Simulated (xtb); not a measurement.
**H10Si5 (cyclo-(SiH2)5), run twice**

Wanted: a single-point energy of H10Si5 (cyclo-(SiH2)5), GFN1-xTB.

The calculation is run with xtb 6.7.1.

## (1) Starting point

H10Si5 has 15 atoms, charge 0, and is taken as a singlet. The shape comes from GFN2-xTB, which is rough for such elements, and wasn't checked as a minimum.

Bond lengths: Si1–Si4 2.336 Å, Si4–Si7 2.336 Å, Si7–Si10 2.335 Å, Si1–Si13 2.336 Å, Si10–Si13 2.336 Å, Si1–H2 1.468 Å, Si1–H3 1.468 Å, Si4–H5 1.468 Å, Si4–H6 1.468 Å, Si7–H8 1.468 Å, Si7–H9 1.468 Å, Si10–H11 1.468 Å, Si10–H12 1.468 Å, Si13–H14 1.468 Å, Si13–H15 1.468 Å. Some angles: Si1–Si4–Si7 108.0°, Si4–Si1–Si13 108.0°, Si4–Si7–Si10 108.0°, Si7–Si10–Si13 108.0°, Si1–Si13–Si10 108.0°, Si1–Si4–H5 111.5°, Si1–Si4–H6 111.3°, H5–Si4–Si7 111.5°, H6–Si4–Si7 111.3°, H2–Si1–Si4 111.3°.

## (2) Try one

Contents of start.xyz:

```xyz
15

Si     1.15567000    -1.16138000    -1.12429000
H      1.47843000    -2.57975000    -0.92667000
H      1.89017000    -0.81460000    -2.34715000
Si     1.85857000     0.13085000     0.68994000
H      2.51722000    -0.69155000     1.71215000
H      2.90506000     1.08124000     0.29393000
Si    -0.00879000     1.23648000     1.55559000
H     -0.21376000     0.90823000     2.97187000
H      0.18880000     2.69107000     1.57039000
Si    -1.86218000     0.63825000     0.26730000
H     -2.91815000     0.04175000     1.09485000
H     -2.51362000     1.81849000    -0.31359000
Si    -1.14356000    -0.84293000    -1.38985000
H     -1.46176000    -0.34042000    -2.73192000
H     -1.87212000    -2.11572000    -1.32254000
```

Launch:

```sh
$ xtb start.xyz --sp --uhf 0 --gfn 1 --iterations 5 > xtb.out 2> xtb.err
```

Standard output:

```text
* xtb version 6.7.1
   ID    Z sym.   atoms
    1   14 Si     1, 4, 7, 10, 13
    2    1 H      2, 3, 5, 6, 8, 9, 11, 12, 14, 15

           -------------------------------------------------
          |                Calculation Setup                |
           -------------------------------------------------

          program call               : xtb start.xyz --sp --uhf 0 --gfn 1 --iterations 5
          coordinate file            : start.xyz
          omp threads                :                     1

           -------------------------------------------------
          |                 G F N 1 - x T B                 |
           -------------------------------------------------

[... 2 lines left out ...]
        zeta-weighting                 0.000000
[... 33 lines left out ...]
          :  -> SCF convergence          0.1000000E-05 Eh   :
          :  -> wf. convergence          0.2000000E-04 e    :
[... 12 lines left out ...]
   *** convergence criteria cannot be satisfied within 5 iterations ***
[... 16 lines left out ...]
 SCC (total)                   0 d,  0 h,  0 min,  0.024 sec
 SCC setup                      ...        0 min,  0.000 sec (  0.459%)
 Dispersion                     ...        0 min,  0.000 sec (  0.190%)
 classical contributions        ...        0 min,  0.000 sec (  0.090%)
 integral evaluation            ...        0 min,  0.007 sec ( 29.977%)
 iterations                     ...        0 min,  0.004 sec ( 16.084%)
 molecular gradient             ...        0 min,  0.013 sec ( 51.928%)
 printout                       ...        0 min,  0.000 sec (  1.229%)

########################################################################
[ERROR] Program stopped due to fatal error
-3- Single point calculation terminated
-2- xtb_calculator_singlepoint: Electronic structure method terminated
-1- scf: Self consistent charge iterator did not converge
########################################################################
```

Standard error:

```text
ERROR STOP
Error termination. Backtrace:
abnormal termination of xtb
```

It took 0.085 s on 1 thread of Intel Xeon at 2.70GHz, shared host.

## (3) What went wrong

The run stopped without converging.

The telling line is `1- scf: Self consistent charge iterator did not converge`. In place of `xtb start.xyz --sp --uhf 0 --gfn 1 --iterations 5 > xtb.out 2> xtb.err` the sound input has `xtb input.xyz --iterations 8 --gfn 1 --scc -P 1 > run.log`. 

## (4) Second attempt

Contents of input.xyz:

```xyz
15

Si     1.15567000    -1.16138000    -1.12429000
H      1.47843000    -2.57975000    -0.92667000
H      1.89017000    -0.81460000    -2.34715000
Si     1.85857000     0.13085000     0.68994000
H      2.51722000    -0.69155000     1.71215000
H      2.90506000     1.08124000     0.29393000
Si    -0.00879000     1.23648000     1.55559000
H     -0.21376000     0.90823000     2.97187000
H      0.18880000     2.69107000     1.57039000
Si    -1.86218000     0.63825000     0.26730000
H     -2.91815000     0.04175000     1.09485000
H     -2.51362000     1.81849000    -0.31359000
Si    -1.14356000    -0.84293000    -1.38985000
H     -1.46176000    -0.34042000    -2.73192000
H     -1.87212000    -2.11572000    -1.32254000
```

Launch:

```sh
$ xtb input.xyz --iterations 8 --gfn 1 --scc -P 1 > run.log
```

Standard output:

```text
* xtb version 6.7.1
   ID    Z sym.   atoms
    1   14 Si     1, 4, 7, 10, 13
    2    1 H      2, 3, 5, 6, 8, 9, 11, 12, 14, 15

           -------------------------------------------------
          |                Calculation Setup                |
           -------------------------------------------------

          program call               : xtb input.xyz --iterations 8 --gfn 1 --scc -P 1
          coordinate file            : input.xyz
          omp threads                :                     1

           -------------------------------------------------
          |                 G F N 1 - x T B                 |
           -------------------------------------------------

[... 2 lines left out ...]
        zeta-weighting                 0.000000
[... 33 lines left out ...]
          :  -> SCF convergence          0.1000000E-05 Eh   :
          :  -> wf. convergence          0.2000000E-04 e    :
[... 12 lines left out ...]
   *** convergence criteria satisfied after 8 iterations ***
[... 28 lines left out ...]
         :: total energy             -14.590873376083 Eh    ::
[... 68 lines left out ...]
Topologies differ in total number of bonds
Writing topology from bond orders to xtbtopo.mol

 dipole moment from electron density (au)
     X       Y       Z
  -0.0015   0.0014  -0.0018  total (Debye):    0.007

           -------------------------------------------------
          | TOTAL ENERGY              -14.590873376083 Eh   |
          | GRADIENT NORM               0.011014292681 Eh/α |
          | HOMO-LUMO GAP               2.425544589792 eV   |
           -------------------------------------------------

------------------------------------------------------------------------
------------------------------------------------------------------------
 total:
 * wall-time:     0 d,  0 h,  0 min,  0.060 sec
 *  cpu-time:     0 d,  0 h,  0 min,  0.058 sec
 * ratio c/w:     0.973 speedup
 SCF:
 * wall-time:     0 d,  0 h,  0 min,  0.040 sec
 *  cpu-time:     0 d,  0 h,  0 min,  0.039 sec
 * ratio c/w:     0.972 speedup
```

Standard error:

```text
normal termination of xtb
```

Run time: 0.1 s. Hardware: 1 thread of Intel Xeon at 2.70GHz, shared host.

## (5) Results

At GFN1-xTB:

| quantity | value |
| --- | --- |
| total energy | -14.59087 Eh |
| dipole moment | 0.01 D |
| HOMO energy | -11.30 eV |
| LUMO energy | -8.88 eV |
| HOMO–LUMO gap | 2.43 eV |
| dispersion energy | -21.02 kJ/mol |

In words: Mulliken charges run from -0.05 on H6 to +0.09 on Si13.
